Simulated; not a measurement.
# BMoW: one candidate of a structure search, part 2 of 4

The task: take a trial cell of BMoW to zero force and stress.

DFT PBE, scalar-relativistic, plane waves, PAW. Earlier steps stand in the parts before.

### Step 4. Spin check on a coarse mesh

input.yaml

```yaml
crystal:
  lattice:
    - [4.3655442223, 0.0, 0.0]
    - [-2.1827721111, 3.7806721978, 0.0]
    - [0.0, 0.0, 5.3505786706]
  atoms:
    - { symbol: B, position: [0.0, 0.0, 0.5077535278] }
    - { symbol: B, position: [0.0, 0.0, 0.8344056041] }
    - { symbol: Mo, position: [0.3333333333, 0.6666666667, 0.3200962331], spin: 1.0 }
    - { symbol: Mo, position: [0.6666666667, 0.3333333333, 0.3200962331], spin: 1.0 }
    - { symbol: W, position: [0.3333333333, 0.6666666667, 0.8206485509] }
    - { symbol: W, position: [0.6666666667, 0.3333333333, 0.8206485509] }
basis:
  ecutwfc: 420
kpoints:
  mp_grid: { grid: [6, 6, 4] }
hamiltonian:
  xc: pbe
scf:
  occupations: { method: gaussian, width: 0.1 }
  lower_state_search: "off"
output:
  forces: true
  stress: true
  eigenvalues: true
  populations: true
magnetization:
  spin_polarized: true
```

On the command line:

```
$ dft run input.yaml --threads 1 --pin off --max-ram 2560MiB --backend cpu --events-out ev --progress --plain --runs-dir out
```

The log of the run, shortened:

```text
[...]
SCF converged after 16 iterations
Magnetization: 0.0000 μB (31.0000 up, 31.0000 down)
Absolute magnetization: 0.0000 μB (∫|ρ↑−ρ↓|, with the PAW one-centre terms)
Spin contamination: 0.0000 ħ² per cell (⟨S²⟩ above its minimum at these occupations)
[...]
        0.000000       0.269016       0.000000
        0.000000       0.000000       0.055680
  P = ⅓ Tr σ = 0.1979 GPa (1.979 kbar)
--- Band table (eV; the first three rows and the last of 42) ---
[...]
--- Löwdin populations: 6 sites ---
  site symbol       q [e]    m [muB]
     0      B      3.5156    -0.0000
     1      B      3.5502    -0.0000
     2     Mo     13.7887     0.0000
     3     Mo     13.7887     0.0000
     4      W     13.5589     0.0000
     5      W     13.5589     0.0000
  spilling = 0.003853 (of n_electrons = 62.000000)
```

Wall time 23 s (1 thread of Intel Xeon Platinum 8259CL at 2.50GHz (Skylake/Cascade Lake), shared host); peak memory 0.46 GiB.

By site:

```
atom  Löwdin electrons
  B1              3.52
  B2              3.55
 Mo3             13.79
 Mo4             13.79
  W5             13.56
  W6             13.56
```

The Löwdin counts miss 0.24 of the 62 electrons, which the atomic orbitals do not span, so they are no charges.

The same cell is solved with trial moments on Mo. The largest site moment that stays is 0.00 μB and the cell's total 0.00 μB. The workflow keeps spin only above 0.25 μB on a site, so the next run goes without spin.

[end of part 2 of 4]
